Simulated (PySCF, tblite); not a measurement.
# C2H6B4Cl2S: geometry, infrared bands and NMR shifts

Wanted: the infrared bands and NMR shifts of C2H6B4Cl2S (`CB1BSB(B(Cl)Cl)C1`), by calculation.

Computed with tblite 0.8.0 and PySCF 2.14.0, with density-fitted response routines of our own, on a single molecule in the gas phase. Atoms count from 0, in the outputs and in this text.

**1. The molecule as given**

15 atoms, charge 0, multiplicity 1; geometry from: force field or distance geometry start.

Bonds of the start (Å): C0–B1 1.59, B1–B2 1.65, B2–S3 1.88, S3–B4 1.90, B4–B5 1.66, B5–Cl6 1.85, B5–Cl7 1.85, B4–C8 1.59, C8–B1 1.60, C0–H9 1.12, C0–H10 1.11, C0–H11 1.11, B2–H12 1.19, C8–H13 1.10, C8–H14 1.10.

**2. Relaxing the molecule with GFN2-xTB**

What the job is given:

```
{"job": {"kind": "relax", "xc": "GFN2-xTB", "basis": "xTB"}, "charge": 0, "multiplicity": 1}
C     -2.148400    -0.524700     0.476700
B     -1.010100    -0.236000    -0.590500
B     -0.751300     1.291700    -1.145600
S      0.998000     1.537300    -1.776300
B      1.468900     0.138700    -0.576800
B      2.505300     0.449900     0.678900
Cl     3.500100     2.009900     0.702000
Cl     2.749700    -0.777200     2.038500
C      0.383000    -1.018100    -0.485900
H     -3.095400    -0.012900     0.168100
H     -1.849500    -0.144800     1.471800
H     -2.346900    -1.616900     0.543200
H     -1.343000     2.189200    -0.624000
H      0.456800    -1.593300     0.454600
H      0.478100    -1.684900    -1.356600
```

Launch:

```
OMP_NUM_THREADS=1 python probes_run.py task.json out
```

The driver reads the jobs from task.json and runs them one after another.

Log:

```text
step      E/eV     max force
  0    -670.20589    1.853
  1    -670.43675    1.504
  2    -670.69021    1.222
  3    -670.73598    0.900
  4    -670.82432    0.624
  5    -670.84774    0.553
  6    -670.88655    0.531
  7    -670.90903    0.540
  8    -670.93754    0.428
  9    -670.95851    0.473
 10    -670.97985    0.410
 11    -671.00116    0.326
 12    -671.02175    0.307
 13    -671.03839    0.311
 14    -671.05356    0.307
 15    -671.07203    0.433
 16    -671.09948    0.582
 17    -671.13311    0.561
 18    -671.15879    0.437
 19    -671.17359    0.235
 20    -671.18009    0.274
 21    -671.18372    0.310
 22    -671.18972    0.220
 23    -671.19694    0.158
 24    -671.20081    0.144
 25    -671.20608    0.163
 26    -671.21123    0.203
 27    -671.21811    0.249
 28    -671.22510    0.230
 29    -671.23204    0.201
 30    -671.23956    0.252
 31    -671.25069    0.358
 32    -671.26581    0.389
 33    -671.28154    0.344
 34    -671.29531    0.322
 35    -671.30499    0.242
 36    -671.31061    0.358
 37    -671.31791    0.244
 38    -671.32224    0.144
 39    -671.32712    0.141
 40    -671.32959    0.129
 41    -671.33383    0.149
 42    -671.33739    0.141
 43    -671.34032    0.115
 44    -671.34305    0.146
 45    -671.34556    0.137
 46    -671.34742    0.105
 47    -671.34861    0.088
 48    -671.34938    0.074
 49    -671.35009    0.072
 50    -671.35085    0.060
 51    -671.35149    0.058
 52    -671.35191    0.059
 53    -671.35235    0.061
 54    -671.35287    0.070
 55    -671.35355    0.071
 56    -671.35445    0.084
 57    -671.35564    0.100
 58    -671.35720    0.105
 59    -671.35929    0.107
 60    -671.36216    0.129
 61    -671.36601    0.166
 62    -671.37061    0.189
 63    -671.37511    0.178
 64    -671.37844    0.138
 65    -671.38011    0.099
 66    -671.38099    0.138
 67    -671.38278    0.078
 68    -671.38407    0.072
 69    -671.38573    0.088
 70    -671.38699    0.142
 71    -671.38891    0.141
 72    -671.39467    0.131
 73    -671.40020    0.169
 74    -671.40301    0.166
 75    -671.40471    0.213
 76    -671.40793    0.116
 77    -671.40942    0.081
 78    -671.41187    0.110
 79    -671.41330    0.089
 80    -671.41450    0.088
 81    -671.41535    0.089
 82    -671.41618    0.080
 83    -671.41716    0.077
 84    -671.41836    0.089
 85    -671.41972    0.086
 86    -671.42085    0.103
 87    -671.42189    0.064
 88    -671.42259    0.059
 89    -671.42329    0.057
 90    -671.42374    0.057
 91    -671.42421    0.052
 92    -671.42479    0.069
 93    -671.42567    0.070
 94    -671.42669    0.075
 95    -671.42758    0.064
 96    -671.42815    0.055
 97    -671.42847    0.078
 98    -671.42888    0.049
 99    -671.42923    0.039
100    -671.42944    0.033
101    -671.42966    0.030
102    -671.42992    0.037
103    -671.43020    0.037
104    -671.43042    0.025
105    -671.43055    0.024
106    -671.43061    0.022
107    -671.43066    0.019
108    -671.43071    0.014
109    -671.43075    0.011
110    -671.43077    0.009
```

Along the way: (not every step is listed)

| step | energy from step 0 (eV) | largest force (eV/Å) |
| --- | --- | --- |
| 0 | 0.0000 | 1.8529 |
| 1 | -0.2309 | 1.5040 |
| 2 | -0.4843 | 1.2218 |
| 3 | -0.5301 | 0.9003 |
| 4 | -0.6184 | 0.6243 |
| 5 | -0.6419 | 0.5527 |
| 6 | -0.6807 | 0.5307 |
| 7 | -0.7031 | 0.5396 |
| 8 | -0.7317 | 0.4279 |
| 17 | -0.9272 | 0.5613 |
| 26 | -1.0053 | 0.2034 |
| 35 | -1.0991 | 0.2421 |
| 44 | -1.1372 | 0.1462 |
| 53 | -1.1465 | 0.0607 |
| 62 | -1.1647 | 0.1886 |
| 71 | -1.1830 | 0.1414 |
| 80 | -1.2086 | 0.0882 |
| 89 | -1.2174 | 0.0569 |
| 98 | -1.2230 | 0.0490 |
| 105 | -1.2247 | 0.0242 |
| 106 | -1.2247 | 0.0222 |
| 107 | -1.2248 | 0.0193 |
| 108 | -1.2248 | 0.0140 |
| 109 | -1.2249 | 0.0110 |
| 110 | -1.2249 | 0.0092 |

Close pairs (by a distance rule), those that changed most:

| bond | before (Å) | after (Å) | change (Å) |
| --- | --- | --- | --- |
| B5–Cl6 | 1.850 | 1.730 | -0.121 |
| B5–Cl7 | 1.848 | 1.737 | -0.111 |
| B2–S3 | 1.876 | 1.795 | -0.080 |
| S3–B4 | 1.902 | 1.826 | -0.076 |
| C0–H9 | 1.120 | 1.088 | -0.032 |
| B2–H12 | 1.195 | 1.168 | -0.026 |
| C0–H11 | 1.112 | 1.088 | -0.024 |
| C8–H13 | 1.105 | 1.089 | -0.016 |

The end geometry stands in the next job.

**3. Vibrational analysis with GFN2-xTB**

What the job is given:

```
{"job": {"kind": "ir", "xc": "GFN2-xTB", "basis": "xTB"}, "charge": 0, "multiplicity": 1}
C     -2.005500    -0.644721     0.614741
B     -1.032856    -0.115145    -0.506514
B     -0.989477     1.354839    -1.247184
S      0.666005     1.968545    -0.922279
B      1.286012     0.396716    -0.229388
B      2.540584     0.332327     0.853504
Cl     4.209976     0.406796     0.407649
Cl     2.228023     0.150497     2.552236
C      0.390652    -0.824336    -0.671235
H     -3.037501    -0.329585     0.478840
H     -1.681800    -0.244677     1.577106
H     -1.989735    -1.727782     0.718913
H     -1.716347     2.075850    -1.810119
H      0.549475    -1.746681    -0.115008
H      0.578075    -1.044656    -1.723175
```

Log:

```text
mode    cm-1     km/mol
  1      23.7      0.06
  2      30.6      0.99
  3      50.0      1.51
  4      72.2      0.48
  5      86.4      0.39
  6     113.0      1.51
  7     192.2      1.51
  8     258.5      1.26
  9     308.0      1.39
 10     317.7      3.71
 11     400.2      5.47
 12     421.8      6.74
 13     449.9      6.12
 14     504.8      5.87
 15     645.0     29.03
 16     669.3     56.40
 17     675.3     56.49
 18     693.3      4.62
 19     743.4      2.31
 20     763.8     14.97
 21     805.0     68.96
 22     848.9     26.01
 23     887.1     36.84
 24     908.2     76.03
 25     967.9     42.96
 26    1043.4      3.94
 27    1053.1     64.52
 28    1098.0     25.62
 29    1173.0     68.24
 30    1380.5     25.72
 31    1456.1      3.48
 32    1475.6      2.74
 33    1491.8      3.29
 34    2668.7    125.48
 35    2968.5     10.50
 36    2989.4     21.60
 37    3009.8     21.61
 38    3024.4     28.87
 39    3034.8     24.04
```

Which atoms move in the most intense modes:

| cm⁻¹ | km/mol | atoms |
| --- | --- | --- |
| 669 | 56.4 | B5 64 %, B4 13 %, Cl7 11 % |
| 675 | 56.5 | B5 29 %, B4 25 %, S3 10 % |
| 805 | 69.0 | H14 20 %, C8 16 %, B5 12 %, H10 11 % |
| 908 | 76.0 | B4 32 %, C8 21 %, B5 13 % |
| 968 | 43.0 | H12 59 %, B2 25 % |
| 1053 | 64.5 | B1 37 %, C8 18 %, B4 13 % |
| 1173 | 68.2 | H13 48 %, B1 26 %, C8 12 % |
| 2669 | 125.5 | H12 92 % |

**4. Nuclear shieldings: PBE0/pcSseg-1**

The job, as its differences from that of step 3:

```diff
@@ -1,2 +1,2 @@
-{"job": {"kind": "ir", "xc": "GFN2-xTB", "basis": "xTB"}, "charge": 0, "multiplicity": 1}
+{"job": {"kind": "nmr", "xc": "PBE0", "basis": "pcSseg-1"}, "charge": 0, "multiplicity": 1}
 C     -2.005500    -0.644721     0.614741
```

Method: GIAO PBE0/pcSseg-1 NMR shielding, non-relativistic, gas phase.

Log:

```text
coarse grid: 15112 points
cycle   1  E = -1497.0678244248  dE =  1.145e+00  |g| = 4.619e-01  |ddm| = 3.758e+00
cycle   2  E = -1497.0438507703  dE =  2.397e-02  |g| = 5.557e-01  |ddm| = 9.638e-01
cycle   3  E = -1497.1262235336  dE = -8.237e-02  |g| = 7.114e-02  |ddm| = 5.998e-01
cycle   4  E = -1497.1275284636  dE = -1.305e-03  |g| = 3.333e-02  |ddm| = 1.417e-01
cycle   5  E = -1497.1278439277  dE = -3.155e-04  |g| = 7.311e-03  |ddm| = 4.590e-02
cycle   6  E = -1497.1278594414  dE = -1.551e-05  |g| = 2.217e-03  |ddm| = 1.169e-02
cycle   7  E = -1497.1278607128  dE = -1.271e-06  |g| = 7.393e-04  |ddm| = 3.449e-03
final grid: 134720 points
cycle   8  E = -1497.1726061743  dE = -4.841e-05  |g| = 9.190e-03  |ddm| = 3.487e-02
cycle   9  E = -1497.1725880555  dE =  1.812e-05  |g| = 1.183e-02  |ddm| = 2.151e-02
cycle  10  E = -1497.1726272154  dE = -3.916e-05  |g| = 1.198e-03  |ddm| = 1.509e-02
cycle  11  E = -1497.1726275978  dE = -3.824e-07  |g| = 2.871e-04  |ddm| = 2.030e-03
cycle  12  E = -1497.1726276183  dE = -2.056e-08  |g| = 4.949e-05  |ddm| = 3.052e-04
cycle  13  E = -1497.1726276190  dE = -6.326e-10  |g| = 1.795e-05  |ddm| = 7.898e-05
converged SCF energy = -1497.1726276190

GIAO shielding tensors (ppm)
atom      isotropic    diamagn.    paramagn.     s11        s22        s33       span
  0 C      173.420     251.729     -78.309    153.055    177.433    189.770     36.715
  1 B       13.804     190.544    -176.740    -38.665    -26.961    107.039    145.704
  2 B       14.323     197.408    -183.085    -71.321    -21.483    135.772    207.093
  3 S      213.853    1058.709    -844.856   -151.178     21.907    770.831    922.009
  4 B       23.824     193.293    -169.470    -36.008    -14.141    121.621    157.629
  5 B       29.208     189.931    -160.723    -41.194     27.079    101.737    142.931
  6 Cl     618.323    1146.440    -528.117    287.438    638.899    928.632    641.194
  7 Cl     624.247    1148.008    -523.761    299.665    652.667    920.410    620.745
  8 C      127.226     255.775    -128.549     86.325    143.621    151.731     65.407
  9 H       30.180      29.091       1.089     25.754     27.966     36.819     11.066
 10 H       31.075      30.815       0.260     27.048     30.200     35.978      8.929
 11 H       30.355      30.441      -0.086     26.137     30.246     34.683      8.546
 12 H       22.760      29.948      -7.189     16.016     25.393     26.870     10.854
 13 H       28.769      32.980      -4.211     26.934     28.646     30.726      3.792
 14 H       28.987      30.499      -1.512     25.959     26.528     34.474      8.515
```

It took 65 s on 1 thread of Arm Neoverse N1, shared host; peak memory 0.91 GiB.

Shifts follow as δ = σ(reference) − σ, with reference shieldings (ppm) from runs at the same level and on the same kind of geometry: 1H TMS 31.72, 13C TMS 186.9, 11B BF3·OEt2 100.1, 33S CS2 504, 35Cl HCl 950. The references are single molecules in the gas phase. Atoms listed in one row are averaged.

| atoms | environment | σ (ppm) | δ (ppm) | δ scaled to CDCl3 |
| --- | --- | --- | --- | --- |
| C8 | sp3 CH2 bonded to 2 B | 127.2 | 59.7 | 56.4 |
| C0 | methyl carbon bonded to B | 173.4 | 13.5 | 11.3 |
| H12 | hydrogen on a boron bonded to B, S, in a 5-membered ring | 22.76 | 8.96 | – |
| H13, H14 | hydrogen on an sp3 CH2 bonded to 2 B | 28.88 | 2.84 | 2.78 |
| H9, H10, H11 | hydrogen on a methyl carbon bonded to B | 30.54 | 1.18 | 1.22 |
| B1 | boron bonded to 2 C, B, in a 5-membered ring | 13.8 | 86.3 | – |
| B2 | boron bonded to B, S, H, in a 5-membered ring | 14.3 | 85.7 | – |
| B4 | boron bonded to C, B, S, in a 5-membered ring | 23.8 | 76.2 | – |
| B5 | boron bonded to B, 2 Cl | 29.2 | 70.9 | – |
| S3 | sulfur bonded to 2 B, in a 5-membered ring | 214 | 290 | – |
| Cl6, Cl7 | chlorine bonded to B | 621 | 328 | – |

The scaled column applies a straight-line fit of computed shieldings to shifts measured in CDCl3, with any fitted terms for Cl, Br or S neighbours (root-mean-square error 0.16 ppm for H, 1.9 ppm for C).

Charges from the same density, by scheme (e):

| atoms | Mulliken | IAO | Hirshfeld | ESP fit |
| --- | --- | --- | --- | --- |
| C0 | -0.48 | -0.56 | -0.19 | -0.52 |
| B1 | 0.20 | 0.19 | 0.13 | 0.30 |
| B2 | 0.08 | -0.14 | 0.05 | 0.12 |
| S3 | -0.22 | 0.14 | -0.02 | -0.20 |
| B4 | 0.25 | 0.03 | 0.08 | 0.24 |
| B5 | 0.29 | 0.04 | 0.09 | 0.10 |
| Cl6, Cl7 | -0.17 | -0.03 | -0.06 | -0.09 |
| C8 | -0.56 | -0.50 | -0.20 | -0.47 |

Mayer bond orders: C0–B1 1.08, B1–B2 1.00, B2–S3 1.16, S3–B4 1.12, B4–B5 0.95, B5–Cl6 1.17, B5–Cl7 1.19, B4–C8 1.01, C8–B1 0.96.

Ring of atoms B1, B2, S3, B4, C8: NICS(0) 1.2, NICS(1) -4.8, NICS(1)zz -5.1 ppm (means of both faces; NICS(1) differs between them: -8.3 and -1.2).

The two faces differ (NICS(1)zz -9.8 and -0.5 ppm).

**5. Results**

```
                                                                quantity                       value
                               strongest single infrared mode (GFN2-xTB)       2669 cm⁻¹, 125 km/mol
                                            zero-point energy (GFN2-xTB)               56.8 kcal/mol
                                  13C shifts against TMS (PBE0/pcSseg-1)              59.7, 13.5 ppm
  1H shifts against TMS (PBE0/pcSseg-1, means over atoms taken as alike)        8.96, 2.84, 1.18 ppm
                             11B shifts against BF3·OEt2 (PBE0/pcSseg-1)  86.3, 85.7, 76.2, 70.9 ppm
                                  33S shifts against CS2 (PBE0/pcSseg-1)                     290 ppm
35Cl shifts against HCl (PBE0/pcSseg-1, means over atoms taken as alike)                     328 ppm
```

What this shows: Over 110 steps the energy fell by 1.225 eV; of the close pairs, B5–Cl6 changed most, 1.850 to 1.730 Å. No mode is imaginary among the 39: a minimum at this level. The strongest single mode, at 2669 cm⁻¹, moves mainly H12. Unscaled tight-binding wavenumbers are off by several per cent, some by more. Its intensities can rank the bands wrongly. At PBE0/pcSseg-1: The largest span, 922 ppm, is at S3, where the paramagnetic term is -845 ppm.
